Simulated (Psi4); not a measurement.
# CH3F3Si (methyltrifluorosilane) at B3LYP/6-31G(d) (Cartesian functions)

Aim: the energy change on altering one bond length of CH3F3Si (methyltrifluorosilane) at B3LYP/6-31G* (Cartesian functions), from 2 runs. Input form: a Python script.

The results are computed with Psi4 1.11.

### 1 The structure to begin with

The species is CH3F3Si (8 atoms), meant as a singlet with charge 0. SMILES: `C[Si](F)(F)F`. The coordinates come from a PBE0-D4/def2-TZVP relaxation.

Bond lengths: C1–Si2 1.828 Å, Si2–F3 1.579 Å, Si2–F4 1.579 Å, Si2–F5 1.579 Å, C1–H6 1.092 Å, C1–H7 1.092 Å, C1–H8 1.092 Å. Some angles: C1–Si2–F3 111.8°, C1–Si2–F4 111.8°, C1–Si2–F5 111.8°, F3–Si2–F4 107.1°, F3–Si2–F5 107.1°, F4–Si2–F5 107.1°, Si2–C1–H6 110.5°, Si2–C1–H7 110.5°, Si2–C1–H8 110.5°, H6–C1–H7 108.4°.

### 2 Energy and forces at B3LYP/6-31G(d) (Cartesian functions)

Input file run.py:

```python
import psi4

psi4.set_memory('1600 MB')
psi4.set_num_threads(1)
psi4.set_output_file('psi4.out', False)

m = psi4.geometry("""
0 1
C     -0.805300    -0.182700     0.524000
Si     0.702800     0.141500    -0.456400
F      1.973400    -0.547200     0.179200
F      0.569400    -0.403000    -1.932400
F      1.014000     1.686000    -0.557800
H     -1.002200    -1.255200     0.579500
H     -0.690300     0.199900     1.540100
H     -1.669800     0.303700     0.067900
symmetry c1
no_reorient
no_com
""")

psi4.set_options({
    'basis': '6-31G*',
    'puream': False,
    'e_convergence': 1e-09,
    'd_convergence': 1e-08,
    'scf_type': 'pk',
    'dft_radial_points': 99,
    'dft_spherical_points': 590,
})

e_tot, wfn = psi4.gradient('B3LYP', return_wfn=True)
print('gradient / Eh bohr^-1')
print(e_tot.np.round(6))
print(f'energy = {wfn.energy():.10f} Eh')
for k, v in sorted(psi4.core.scalar_variables().items()):
    print(f'{k:45s} {v:18.10f}')
```

Started as:

```console
$ python run.py
```

psi4.out:

```text
[...]
  Running in c1 symmetry.
[...]
  Nuclear repulsion =  263.834403530790382
[...]
  Multiplicity = 1
[...]
  Nalpha       = 25
  Nbeta        = 25
[...]
    Number of basis functions: 85
[...]
   @RKS iter   1:  -628.87943167191565   -3.98822e-01   9.49568e-03 DIIS/ADIIS
[...]
   @RKS iter  11:  -629.13896919831791   -7.95808e-13   5.40411e-10 DIIS
[...]
    Orbital Energies [Eh]
    ---------------------
    Doubly Occupied:
       1A    -66.232649     2A    -24.705147     3A    -24.705135
       4A    -24.705119     5A    -10.196095     6A     -5.370846
       7A     -3.731425     8A     -3.731425     9A     -3.727659
      10A     -1.218694    11A     -1.190410    12A     -1.190386
      13A     -0.731395    14A     -0.572908    15A     -0.506676
      16A     -0.506665    17A     -0.480256    18A     -0.451320
      19A     -0.451313    20A     -0.441682    21A     -0.441668
      22A     -0.414892    23A     -0.414876    24A     -0.410267
      25A     -0.364151
[...]
  @RKS Final Energy:  -629.13896919831791
   => Energetics <=
    Nuclear Repulsion Energy =            263.8344035307903823
    One-Electron Energy =               -1398.0311357698499251
    Two-Electron Energy =                 552.7598064647811498
    DFT Exchange-Correlation Energy =     -47.7020434240394380
    Empirical Dispersion Energy =           0.0000000000000000
    VV10 Nonlocal Energy =                  0.0000000000000000
    Total Energy =                       -629.1389691983179091
[...]
 Multipole Moments:
 ------------------------------------------------------------------------------------
     Multipole            Electronic (a.u.)      Nuclear  (a.u.)        Total (a.u.)
 ------------------------------------------------------------------------------------
 L = 1.  Multiply by 2.5417464519 to convert [e a0] to [Debye]
 Dipole X            :        -64.3482508           63.6011894           -0.7470614
 Dipole Y            :        -12.9263424           12.7658559           -0.1604865
 Dipole Z            :         41.7898101          -41.3039329            0.4858772
 Magnitude           :                                                    0.9055017
[...]
  -Total Gradient:
     Atom            X                  Y                   Z
    ------   -----------------  -----------------  -----------------
       1        0.002563998376     0.000584600558    -0.001714607261
       2        0.004858305751     0.001087219679    -0.003111896557
       3       -0.010954121484     0.006332172874    -0.006105099640
       4        0.001720599602     0.005014244801     0.012945029568
       5       -0.002241631694    -0.013802785660     0.000570658410
       6        0.001167827483     0.001766432135    -0.000646275103
       7        0.000718629032    -0.000387439586    -0.002078259573
       8        0.002183172044    -0.000540638866     0.000113472012
[...]
```

Standard output:

```text
gradient / Eh bohr^-1
[[ 0.002564  0.000585 -0.001715]
 [ 0.004858  0.001087 -0.003112]
 [-0.010954  0.006332 -0.006105]
 [ 0.001721  0.005014  0.012945]
 [-0.002242 -0.013803  0.000571]
 [ 0.001168  0.001766 -0.000646]
 [ 0.000719 -0.000387 -0.002078]
 [ 0.002183 -0.000541  0.000113]]
energy = -629.1389691983 Eh
CURRENT ENERGY                                   -629.1389691983
CURRENT REFERENCE ENERGY                         -629.1389691983
DD SOLVATION ENERGY                                 0.0000000000
DFT FUNCTIONAL TOTAL ENERGY                      -629.1389691983
DFT TOTAL ENERGY                                 -629.1389691983
DFT VV10 ENERGY                                     0.0000000000
DFT XC ENERGY                                     -47.7020434240
GRID ELECTRONS ALPHA                               24.9999989659
GRID ELECTRONS BETA                                24.9999989659
GRID ELECTRONS TOTAL                               49.9999979317
NUCLEAR REPULSION ENERGY                          263.8344035308
ONE-ELECTRON ENERGY                             -1398.0311357698
PCM POLARIZATION ENERGY                             0.0000000000
PE ENERGY                                           0.0000000000
SCF ITERATION ENERGY                             -629.1389691983
SCF ITERATIONS                                     11.0000000000
SCF TOTAL ENERGY                                 -629.1389691983
TWO-ELECTRON ENERGY                               552.7598064648
XC GRID RADIAL POINTS                              99.0000000000
XC GRID SPHERICAL POINTS                          590.0000000000
XC GRID TOTAL POINTS                           444840.0000000000
```

Wall time 14 s (1 thread of Intel Xeon 6975P-C (Granite Rapids), shared host); peak memory 0.77 GiB.

### 3 The distorted shape: the energy at B3LYP/6-31G(d) (Cartesian functions)

Input file ch3f3si.xyz:

```xyz
8
CH3F3Si
C     -1.821778     0.368259     0.015521
Si    -0.313678     0.692459    -0.964879
F      1.973400    -0.547200     0.179200
F     -0.447078     0.147959    -2.440879
F     -0.002478     2.236959    -1.066279
H     -2.018678    -0.704241     0.071021
H     -1.706778     0.750859     1.031621
H     -2.686278     0.854659    -0.440579
```

Input file ch3f3si.py:

```python
import psi4

psi4.set_memory('1600 MB')
psi4.set_num_threads(1)
psi4.core.set_output_file('psi4.out', False)

with open('ch3f3si.xyz') as f:
    atoms = ''.join(f.readlines()[2:])
geom = psi4.geometry('0 1\n' + atoms + 'symmetry c1\nno_reorient\nno_com')

psi4.set_options({
    'reference': 'rks',
    'puream': False,
    'e_convergence': 1e-09,
    'd_convergence': 1e-08,
    'scf_type': 'pk',
    'dft_radial_points': 99,
    'dft_spherical_points': 590,
})

result, w = psi4.energy("b3lyp/6-31G*", return_wfn=True)
psi4.oeprop(w, "DIPOLE", "QUADRUPOLE", "MAYER_INDICES", title="B3LYP")
print('E =', round(result, 9))
for k, v in sorted(psi4.core.scalar_variables().items()):
    print(f'{k:45s} {v:18.10f}')
```

Started as:

```console
$ python ch3f3si.py
```

psi4.out:

```text
[...]
  Running in c1 symmetry.
[...]
  Nuclear repulsion =  231.088403406330514
[...]
  Multiplicity = 1
[...]
  Nalpha       = 25
  Nbeta        = 25
[...]
    Number of basis functions: 85
[...]
   @RKS iter   1:  -628.55991809997045   -4.86407e-01   1.08872e-02 DIIS/ADIIS
[...]
   @RKS iter  14:  -628.94159775543210   -1.25056e-12   2.60002e-09 DIIS
[...]
    Orbital Energies [Eh]
    ---------------------
    Doubly Occupied:
       1A    -66.296130     2A    -24.753356     3A    -24.753329
       4A    -24.568876     5A    -10.241919     6A     -5.431285
       7A     -3.792267     8A     -3.791230     9A     -3.787854
      10A     -1.253760    11A     -1.234372    12A     -0.988804
      13A     -0.772259    14A     -0.603115    15A     -0.542387
      16A     -0.510539    17A     -0.509205    18A     -0.482401
      19A     -0.469176    20A     -0.468960    21A     -0.453900
      22A     -0.424340    23A     -0.281915    24A     -0.263007
      25A     -0.262706
[...]
  @RKS Final Energy:  -628.94159775543210
   => Energetics <=
    Nuclear Repulsion Energy =            231.0884034063305137
    One-Electron Energy =               -1332.1542944589689341
    Two-Electron Energy =                 519.6797442435504308
    DFT Exchange-Correlation Energy =     -47.5554509463442230
    Empirical Dispersion Energy =           0.0000000000000000
    VV10 Nonlocal Energy =                  0.0000000000000000
    Total Energy =                       -628.9415977554320989
[...]
 Multipole Moments:
 ------------------------------------------------------------------------------------
     Multipole            Electronic (a.u.)      Nuclear  (a.u.)        Total (a.u.)
 ------------------------------------------------------------------------------------
 L = 1.  Multiply by 2.5417464519 to convert [e a0] to [Debye]
 Dipole X            :         12.8455171          -15.1542769           -2.3087599
 Dipole Y            :        -54.8855925           55.4534821            0.5678896
 Dipole Z            :         80.5844171          -80.7002610           -0.1158439
 Magnitude           :                                                    2.3803971
 L = 2.  Multiply by 1.3450342976 to convert [e a0^2] to [Debye ang]
 Quadrupole XX       :       -285.1299827          258.3406086          -26.7893741
 Quadrupole XY       :         70.6350804          -69.9423130            0.6927674
[...]
```

On the terminal:

```text
E = -628.941597755
CURRENT ENERGY                                   -628.9415977554
CURRENT REFERENCE ENERGY                         -628.9415977554
DD SOLVATION ENERGY                                 0.0000000000
DFT FUNCTIONAL TOTAL ENERGY                      -628.9415977554
DFT TOTAL ENERGY                                 -628.9415977554
DFT VV10 ENERGY                                     0.0000000000
DFT XC ENERGY                                     -47.5554509463
GRID ELECTRONS ALPHA                               25.0000007039
GRID ELECTRONS BETA                                25.0000007039
GRID ELECTRONS TOTAL                               50.0000014079
NUCLEAR REPULSION ENERGY                          231.0884034063
ONE-ELECTRON ENERGY                             -1332.1542944590
PCM POLARIZATION ENERGY                             0.0000000000
PE ENERGY                                           0.0000000000
SCF ITERATION ENERGY                             -628.9415977554
SCF ITERATIONS                                     14.0000000000
SCF TOTAL ENERGY                                 -628.9415977554
TWO-ELECTRON ENERGY                               519.6797442436
XC GRID RADIAL POINTS                              99.0000000000
XC GRID SPHERICAL POINTS                          590.0000000000
XC GRID TOTAL POINTS                           446663.0000000000
```

Wall time 12 s (1 thread of Intel Xeon 6975P-C (Granite Rapids), shared host); peak memory 0.73 GiB.

### 4 Summary of results

Level: B3LYP/6-31G* (Cartesian functions).

```
                                                          quantity          value
                                         first shape: total energy  -629.13897 Eh
                                        first shape: dipole moment         2.30 D
                                          first shape: HOMO energy       -9.91 eV
                                          first shape: LUMO energy        1.32 eV
                                        first shape: HOMO–LUMO gap       11.23 eV
                             first shape: largest force on an atom     0.722 eV/Å
                                     distorted shape: total energy  -628.94160 Eh
                                    distorted shape: dipole moment         6.05 D
                                      distorted shape: HOMO energy       -7.15 eV
                                      distorted shape: LUMO energy       -3.71 eV
                                    distorted shape: HOMO–LUMO gap        3.44 eV
energy change with the Si2–F3 bond stretched from 1.579 to 2.842 Å       5.371 eV
```

In words: One bond (distorted shape) is far stretched, which a spin-restricted single reference describes badly; a broken-symmetry solution may lie lower. With the Si2–F3 bond stretched from 1.579 to 2.842 Å the energy rises by 5.37 eV (518 kJ/mol). The first shape isn't relaxed at this level, so the change isn't measured from a minimum. A restricted reference can't describe the breaking bond well at this length. The largest force (first shape) is 0.72 eV/Å: the shape isn't a stationary point for this species at this level.
